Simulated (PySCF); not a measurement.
# C3H9Cr: ligand-field states

Aim: compute the ligand-field states of C3H9Cr.

Computed with PySCF 2.14.0 and routines of our own; the level stands in each step. Atoms count from 0.

## 1. The system as given

13 atoms, charge 0, states of the metal's open shell are computed; geometry from: model start, shaken.

## 2. Geometry optimisation at PBE0-D3(BJ)/def2-TZVP

The job: settings as JSON, then the geometry in Å.

```
{"job": {"xc": "PBE0", "basis": "def2-TZVP", "d3": "d3bj", "grid": 1, "maxiter": 45, "kind": "geom"}, "charge": 0, "metal": "Cr", "open_shell": "d3"}
Cr     0.000020     0.004480    -0.004110
C      1.881640    -0.006820    -0.014870
H      2.272120     1.053770    -0.007380
H      2.261910    -0.509480     0.900530
H      2.272800    -0.530790    -0.895620
C     -0.937070     1.620950    -0.006860
H     -1.164130     1.947590     1.006040
H     -0.363890     2.395510    -0.512760
H     -1.908510     1.516540    -0.554580
C     -0.955580    -1.641850     0.001700
H     -1.158560    -1.974100     1.018980
H     -1.922990    -1.503430    -0.528940
H     -0.360850    -2.401260    -0.525590
```

The run is started by

```bash
$ OMP_NUM_THREADS=1 python lf_run.py task.json out
```

One launch serves the whole session: the jobs run in the order shown.

The program printed:

```text
step   0  E = -1163.81998515  max force = 0.048734
step   1  E = -1163.83448418  max force = 0.009027
step   2  E = -1163.83496625  max force = 0.003458
step   3  E = -1163.83516887  max force = 0.003004
step   4  E = -1163.83532112  max force = 0.003118
step   5  E = -1163.83539218  max force = 0.015135
step   6  E = -1163.83624083  max force = 0.009116
step   7  E = -1163.83695140  max force = 0.005938
step   8  E = -1163.83820956  max force = 0.002582
step   9  E = -1163.83835033  max force = 0.002017
step  10  E = -1163.83850651  max force = 0.001137
step  11  E = -1163.83855185  max force = 0.000748
step  12  E = -1163.83859615  max force = 0.000640
step  13  E = -1163.83862391  max force = 0.001041
step  14  E = -1163.83870842  max force = 0.001596
step  15  E = -1163.83880029  max force = 0.001559
step  16  E = -1163.83885728  max force = 0.000891
step  17  E = -1163.83887722  max force = 0.000338
step  18  E = -1163.83887966  max force = 0.000193
optimisation converged
```

Wall time 7.2 min (1 thread of Intel Xeon Platinum 8259CL at 2.50GHz, shared host); peak memory 0.81 GiB.

Along the way:

| step | energy from step 0 (eV) | largest force component (eV/Å) |
| --- | --- | --- |
| 0 | 0.0000 | 2.5060 |
| 1 | -0.3945 | 0.4642 |
| 2 | -0.4077 | 0.1778 |
| 3 | -0.4132 | 0.1545 |
| 4 | -0.4173 | 0.1603 |
| 5 | -0.4192 | 0.7783 |
| 6 | -0.4423 | 0.4688 |
| 7 | -0.4617 | 0.3053 |
| 8 | -0.4959 | 0.1328 |
| 9 | -0.4997 | 0.1037 |
| 10 | -0.5040 | 0.0585 |
| 11 | -0.5052 | 0.0385 |
| 12 | -0.5064 | 0.0329 |
| 13 | -0.5072 | 0.0535 |
| 14 | -0.5095 | 0.0821 |
| 15 | -0.5120 | 0.0802 |
| 16 | -0.5135 | 0.0458 |
| 17 | -0.5141 | 0.0174 |
| 18 | -0.5141 | 0.0099 |

Distances of close pairs at the start and the end, largest changes first:

| bond | before (Å) | after (Å) | change (Å) |
| --- | --- | --- | --- |
| Cr0–C5 | 1.868 | 2.001 | +0.133 |
| Cr0–C1 | 1.882 | 2.002 | +0.120 |
| Cr0–C9 | 1.904 | 2.002 | +0.099 |
| C1–H2 | 1.130 | 1.097 | -0.033 |
| C5–H8 | 1.120 | 1.097 | -0.023 |
| C1–H3 | 1.111 | 1.093 | -0.019 |
| C9–H11 | 1.112 | 1.097 | -0.015 |
| C5–H7 | 1.088 | 1.097 | +0.009 |

The end geometry stands in the next job.

| at the end point | value |
| --- | --- |
| point group (found at 0.08 Å tolerance) | C3 |
| rotational constants (GHz, main isotopes) | 4.810, 4.786, 2.729 |
| dipole moment (D) | 1.45 |
| ⟨S²⟩ | 3.899 |

## 3. Ligand-field states: state-averaged CASSCF

The job: settings as JSON, then the geometry in Å.

```
{"job": {"kind": "lf", "basis": {"metal": "x2c-TZVPall", "ligand": "x2c-SVPall"}, "nevpt": true}, "charge": 0, "metal": "Cr", "open_shell": "d3"}
Cr     0.000000     0.000000     0.000000
C      1.920695    -0.004399     0.563627
H      2.419848     0.886155     0.162792
H      2.017593    -0.012462     1.651824
H      2.408334    -0.897008     0.152169
C     -0.959362     1.663730     0.563577
H     -0.973715     1.770216     1.650732
H     -0.454709     2.532261     0.122324
H     -1.990221     1.627589     0.190477
C     -0.955831    -1.666472     0.563753
H     -1.018059    -1.739351     1.652200
H     -1.969208    -1.662842     0.144038
H     -0.415701    -2.538397     0.174799
```

Method: state-averaged CASSCF of the metal d shell, SC-NEVPT2 on the averaged canonical orbitals, state-interaction spin-orbit coupling.

The program printed:

```text
basis functions 135, electrons 51, active (3e, 5o)
stage 1: DIIS on the effective Fock matrix, level shift 0.30
cycle   1  E = -1168.0486046480  dE = -1.168e+03  max|g| = 1.833e-01
cycle   2  E = -1168.1226164825  dE = -7.401e-02  max|g| = 1.440e-01
cycle   3  E = -1168.0919146553  dE =  3.070e-02  max|g| = 2.977e-01
cycle   4  E = -1168.1276655249  dE = -3.575e-02  max|g| = 2.199e-01
cycle   5  E = -1168.1649661147  dE = -3.730e-02  max|g| = 8.678e-02
cycle   6  E = -1168.1731652717  dE = -8.199e-03  max|g| = 4.060e-02
cycle   7  E = -1168.1750667717  dE = -1.901e-03  max|g| = 3.056e-02
cycle   8  E = -1168.1757699194  dE = -7.031e-04  max|g| = 1.942e-02
cycle   9  E = -1168.1759318786  dE = -1.620e-04  max|g| = 1.693e-02
cycle  10  E = -1168.1761169776  dE = -1.851e-04  max|g| = 1.036e-02
cycle  11  E = -1168.1761675251  dE = -5.055e-05  max|g| = 7.490e-03
cycle  12  E = -1168.1761783884  dE = -1.086e-05  max|g| = 7.816e-03
cycle  13  E = -1168.1762128604  dE = -3.447e-05  max|g| = 5.496e-03
cycle  14  E = -1168.1762255121  dE = -1.265e-05  max|g| = 3.946e-03
cycle  15  E = -1168.1762199399  dE =  5.572e-06  max|g| = 4.483e-03
cycle  16  E = -1168.1762120110  dE =  7.929e-06  max|g| = 5.055e-03
cycle  17  E = -1168.1761962419  dE =  1.577e-05  max|g| = 5.686e-03
cycle  18  E = -1168.1761772108  dE =  1.903e-05  max|g| = 5.872e-03
cycle  19  E = -1168.1761351095  dE =  4.210e-05  max|g| = 7.910e-03
cycle  20  E = -1168.1760375034  dE =  9.761e-05  max|g| = 1.169e-02
cycle  21  E = -1168.1757897806  dE =  2.477e-04  max|g| = 1.818e-02
cycle  22  E = -1168.1751596375  dE =  6.301e-04  max|g| = 2.814e-02
cycle  23  E = -1168.1735290029  dE =  1.631e-03  max|g| = 4.355e-02
cycle  24  E = -1168.1691435479  dE =  4.385e-03  max|g| = 6.906e-02
stage 2: quasi-Newton rotations from the point of smallest gradient
cycle  26  E = -1168.1762331755  dE = -7.663e-06  max|g| = 4.472e-03
cycle  27  E = -1168.1762477538  dE = -1.458e-05  max|g| = 5.536e-04
cycle  28  E = -1168.1762492627  dE = -1.509e-06  max|g| = 2.796e-04
cycle  29  E = -1168.1762496559  dE = -3.933e-07  max|g| = 1.027e-04
cycle  30  E = -1168.1762496758  dE = -1.989e-08  max|g| = 2.874e-05
cycle  31  E = -1168.1762496791  dE = -3.269e-09  max|g| = 1.386e-05
cycle  32  E = -1168.1762496794  dE = -3.295e-10  max|g| = 4.588e-06
converged average energy = -1168.1762496794

 mult deg   label        CASSCF/cm-1   NEVPT2/cm-1
   4   1   4F                  0.0           0.0
   2   1   2H              15855.9       14384.0
   2   1   2H              16520.3       14679.5
   2   1   2H              16528.6       14686.4
   4   1   4F              11125.3       16208.0
   4   1   4F              11472.1       16627.4
   4   1   4F              11501.8       16655.1
   2   1   2G              18657.8       16936.0
   2   1   2G              18666.3       16945.2
   4   1   4F              14951.3       19990.9
   4   1   4F              14971.8       20013.9
   2   1   2P              21673.9       20436.0
   2   1   2P              21691.6       20458.2
   4   1   4P              17395.0       21304.6
   2   1   2G              23298.3       24773.6
   2   1   2G              26189.3       29793.7
   2   1   2G              26368.6       29898.3
   2   1   2G              26373.9       29902.8
   2   1   2H              28401.2       31269.9
   2   1   2H              28420.5       31284.9
   2   1   2H              30310.8       31877.0
   2   1   2D              29654.4       32047.3
   2   1   2D              29669.1       32090.9
   2   1   2H              29607.8       32726.0
   2   1   2G              30826.6       33844.9
   2   1   2G              31142.8       34454.8
   2   1   2G              31150.7       34463.8
   4   1   4F              28270.4       35081.7
   2   1   2D              35895.6       36525.9
   2   1   2D              35902.9       36539.7
   2   1   2P              34561.2       37423.2
   2   1   2D              38644.6       39759.5
   4   1   4P              36980.2       42414.5
   4   1   4P              37001.1       42430.4
   2   1   2H              42059.1       47298.4
   2   1   2H              42066.9       47309.8
   2   1   2F              48270.7       48979.5
   2   1   2F              48299.6       49019.4
   2   1   2F              48501.2       51428.8
   2   1   2H              46546.6       51878.0
   2   1   2H              46553.4       51900.6
   2   1   2F              51724.3       52393.4
   2   1   2F              52186.5       55289.9
   2   1   2F              52189.9       55294.6
   2   1   2F              52725.7       55538.0
   2   1   2D              61025.6       58976.9
   2   1   2D              65108.6       63206.9
   2   1   2D              65124.0       63222.2
   2   1   2D              80923.2       81194.0
   2   1   2D              80955.8       81230.4

spin-orbit levels / cm-1
      0.00  x2  4F 1.00
      4.49  x2  4F 1.00
  14376.97  x2  2H 0.99
  14631.61  x2  2H 0.55 2H 0.44
  14697.20  x2  2H 0.55 2H 0.44
  16159.86  x2  4F 0.92
  16170.65  x2  4F 0.92 4F 0.03 4F 0.03
  16583.21  x2  4F 0.59 4F 0.40
  16618.17  x2  4F 0.68 4F 0.24 2G 0.04
  16667.46  x2  4F 0.68 4F 0.23 2G 0.04
  16727.85  x2  4F 0.56 4F 0.38 4F 0.03
  16948.95  x2  2G 0.53 2G 0.36 4F 0.04
  16996.39  x2  2G 0.53 2G 0.36 4F 0.05
  19947.76  x2  4F 0.58 4F 0.33 2P 0.04
  19996.53  x2  4F 0.79 4F 0.16
  20019.35  x2  4F 0.76 4F 0.21
  20049.76  x2  4F 0.66 4F 0.34
  20432.89  x2  2P 0.54 2P 0.37 4P 0.03
  20540.74  x2  2P 0.53 2P 0.37 4F 0.05
  21338.75  x2  4P 0.97
  21355.43  x2  4P 0.96
  24802.69  x2  2G 1.00
  29798.81  x2  2G 0.94
  29881.16  x2  2G 0.51 2G 0.42 2G 0.06
  29928.67  x2  2G 0.54 2G 0.45
  31182.90  x2  2H 0.51 2H 0.42 2D 0.04
  31338.34  x2  2H 0.54 2H 0.45
  31875.84  x2  2H 0.99
  32074.69  x2  2D 0.79 2D 0.18
  32135.85  x2  2D 0.78 2D 0.16
```

It took 13 s on 1 thread of Intel Xeon Platinum 8259CL at 2.50GHz, shared host; peak memory 0.39 GiB.

Warnings kept with the result: strongly covalent, metal-shell active space is small for this complex.

Key values:

| quantity | value |
| --- | --- |
| spin-orbit constant ζ | 220 cm⁻¹ |

Powder susceptibility:

| T (K) | χT (cm³ K/mol) | μ(eff) |
| --- | --- | --- |
| 2 | 1.517 | 3.48 |
| 5 | 1.746 | 3.74 |
| 10 | 1.811 | 3.81 |
| 20 | 1.830 | 3.83 |
| 30 | 1.834 | 3.83 |
| 50 | 1.838 | 3.83 |
| 75 | 1.840 | 3.84 |
| 100 | 1.842 | 3.84 |
| 150 | 1.845 | 3.84 |
| 200 | 1.848 | 3.84 |
| 250 | 1.851 | 3.85 |
| 300 | 1.855 | 3.85 |

The fields below are evaluated on a grid from the run's orbitals.

The spin density lies nearest to Cr0 96 %.

## 4. Ligand-field states: state-averaged CASSCF (basis x2c-TZVPall)

Settings changed since step 3:

```diff
@@ -1,2 +1,2 @@
-{"job": {"kind": "lf", "basis": {"metal": "x2c-TZVPall", "ligand": "x2c-SVPall"}, "nevpt": true}, "charge": 0, "metal": "Cr", "open_shell": "d3"}
+{"job": {"kind": "lf", "basis": "x2c-TZVPall", "nevpt": true}, "charge": 0, "metal": "Cr", "open_shell": "d3"}
 Cr     0.000000     0.000000     0.000000
```

Level: state-averaged CASSCF of the metal d shell, SC-NEVPT2 on the averaged canonical orbitals, state-interaction spin-orbit coupling.

The program printed:

```text
basis functions 195, electrons 51, active (3e, 5o)
stage 1: DIIS on the effective Fock matrix, level shift 0.30
cycle   1  E = -1168.1773351915  dE = -1.168e+03  max|g| = 1.896e-01
cycle   2  E = -1168.2514454195  dE = -7.411e-02  max|g| = 1.292e-01
cycle   3  E = -1168.2106087316  dE =  4.084e-02  max|g| = 3.232e-01
cycle   4  E = -1168.2534124528  dE = -4.280e-02  max|g| = 2.363e-01
cycle   5  E = -1168.2958704537  dE = -4.246e-02  max|g| = 9.112e-02
cycle   6  E = -1168.3051887130  dE = -9.318e-03  max|g| = 3.929e-02
cycle   7  E = -1168.3070133573  dE = -1.825e-03  max|g| = 3.266e-02
cycle   8  E = -1168.3077681922  dE = -7.548e-04  max|g| = 2.181e-02
cycle   9  E = -1168.3080289680  dE = -2.608e-04  max|g| = 1.704e-02
cycle  10  E = -1168.3082660199  dE = -2.371e-04  max|g| = 8.803e-03
cycle  11  E = -1168.3082628699  dE =  3.150e-06  max|g| = 8.766e-03
cycle  12  E = -1168.3082579186  dE =  4.951e-06  max|g| = 9.272e-03
cycle  13  E = -1168.3082919520  dE = -3.403e-05  max|g| = 7.502e-03
cycle  14  E = -1168.3083147266  dE = -2.277e-05  max|g| = 6.196e-03
cycle  15  E = -1168.3083143118  dE =  4.148e-07  max|g| = 6.308e-03
cycle  16  E = -1168.3083052212  dE =  9.091e-06  max|g| = 6.466e-03
cycle  17  E = -1168.3082864408  dE =  1.878e-05  max|g| = 6.730e-03
cycle  18  E = -1168.3082287339  dE =  5.771e-05  max|g| = 7.715e-03
cycle  19  E = -1168.3080588150  dE =  1.699e-04  max|g| = 1.201e-02
cycle  20  E = -1168.3075761326  dE =  4.827e-04  max|g| = 2.059e-02
cycle  21  E = -1168.3061726834  dE =  1.403e-03  max|g| = 3.579e-02
cycle  22  E = -1168.3019613245  dE =  4.211e-03  max|g| = 6.177e-02
stage 2: quasi-Newton rotations from the point of smallest gradient
cycle  24  E = -1168.3083267778  dE = -1.205e-05  max|g| = 6.901e-03
cycle  25  E = -1168.3083619530  dE = -3.518e-05  max|g| = 7.406e-04
cycle  26  E = -1168.3083646894  dE = -2.736e-06  max|g| = 4.131e-04
cycle  27  E = -1168.3083655491  dE = -8.597e-07  max|g| = 1.247e-04
cycle  28  E = -1168.3083655863  dE = -3.722e-08  max|g| = 4.118e-05
cycle  29  E = -1168.3083655940  dE = -7.703e-09  max|g| = 1.955e-05
cycle  30  E = -1168.3083655947  dE = -6.683e-10  max|g| = 6.352e-06
converged average energy = -1168.3083655947

 mult deg   label        CASSCF/cm-1   NEVPT2/cm-1
   4   1   4F                  0.0           0.0
   2   1   2H              15853.9       14313.8
   2   1   2H              16551.6       14662.6
   2   1   2H              16560.0       14668.9
   4   1   4F              11053.1       15861.9
   4   1   4F              11472.1       16349.5
   4   1   4F              11501.1       16376.3
   2   1   2G              18656.2       16850.3
   2   1   2G              18664.7       16859.4
   4   1   4F              14906.0       19636.4
   4   1   4F              14926.6       19659.5
   2   1   2P              21638.8       20247.7
   2   1   2P              21655.7       20268.3
   4   1   4P              17320.7       20940.2
   2   1   2G              23271.9       24541.5
   2   1   2G              26156.4       29411.6
   2   1   2G              26344.5       29525.6
   2   1   2G              26350.1       29531.1
   2   1   2H              28375.6       30911.8
   2   1   2H              28393.7       30925.2
   2   1   2H              30298.2       31518.1
   2   1   2D              29643.9       31679.5
   2   1   2D              29659.1       31738.8
   2   1   2H              29612.6       32373.1
   2   1   2G              30804.3       33450.2
   2   1   2G              31147.6       34084.4
   2   1   2G              31155.5       34093.3
   4   1   4F              28185.6       34438.3
   2   1   2D              35868.0       36113.1
   2   1   2D              35874.9       36125.9
   2   1   2P              34550.3       36992.3
   2   1   2D              38632.2       39347.5
   4   1   4P              36962.7       41805.1
   4   1   4P              36984.4       41821.1
   2   1   2H              41989.0       46653.1
   2   1   2H              41996.6       46664.1
   2   1   2F              48268.5       48476.1
   2   1   2F              48297.1       48514.8
   2   1   2F              48499.6       50815.5
   2   1   2H              46520.8       51254.1
   2   1   2H              46527.6       51276.1
   2   1   2F              51754.0       51858.0
   2   1   2F              52183.5       54658.8
   2   1   2F              52186.3       54663.4
   2   1   2F              52754.1       54915.9
   2   1   2D              61001.2       58325.7
   2   1   2D              65155.2       62599.5
   2   1   2D              65170.9       62614.4
   2   1   2D              80939.3       80337.1
   2   1   2D              80971.2       80372.2

spin-orbit levels / cm-1
      0.00  x2  4F 1.00
      4.55  x2  4F 1.00
  14305.71  x2  2H 0.99
  14612.19  x2  2H 0.54 2H 0.44
  14675.39  x2  2H 0.54 2H 0.44
  15824.38  x2  4F 0.94
  15832.09  x2  4F 0.93
  16307.98  x2  4F 0.59 4F 0.40
  16347.44  x2  4F 0.70 4F 0.24
  16395.80  x2  4F 0.71 4F 0.24
  16449.99  x2  4F 0.57 4F 0.39 4F 0.03
  16848.84  x2  2G 0.57 2G 0.38
  16892.21  x2  2G 0.56 2G 0.37 4F 0.03
  19604.14  x2  4F 0.61 4F 0.33
  19647.78  x2  4F 0.85 4F 0.12
  19667.52  x2  4F 0.82 4F 0.16
  19697.42  x2  4F 0.67 4F 0.32
  20231.38  x2  2P 0.54 2P 0.38 4P 0.05
  20337.12  x2  2P 0.54 2P 0.38
  20978.56  x2  4P 0.96
  20999.68  x2  4P 0.94
  24570.47  x2  2G 1.00
  29417.36  x2  2G 0.95
  29512.56  x2  2G 0.53 2G 0.41 2G 0.04
  29553.05  x2  2G 0.56 2G 0.43
  30826.56  x2  2H 0.50 2H 0.42 2D 0.04
  30976.17  x2  2H 0.54 2H 0.46
  31516.45  x2  2H 0.99
  31707.78  x2  2D 0.83 2D 0.14
  31782.44  x2  2D 0.81 2D 0.12
```

It took 19 s on 1 thread of Intel Xeon Platinum 8259CL at 2.50GHz, shared host; peak memory 0.6 GiB.

Warnings kept with the result: strongly covalent, metal-shell active space is small for this complex.

Key values:

| quantity | value |
| --- | --- |
| spin-orbit constant ζ | 221 cm⁻¹ |

Powder susceptibility:

| T (K) | χT (cm³ K/mol) | μ(eff) |
| --- | --- | --- |
| 2 | 1.512 | 3.48 |
| 20 | 1.829 | 3.82 |
| 100 | 1.841 | 3.84 |
| 300 | 1.854 | 3.85 |

(Continued in part 2 of 2.)
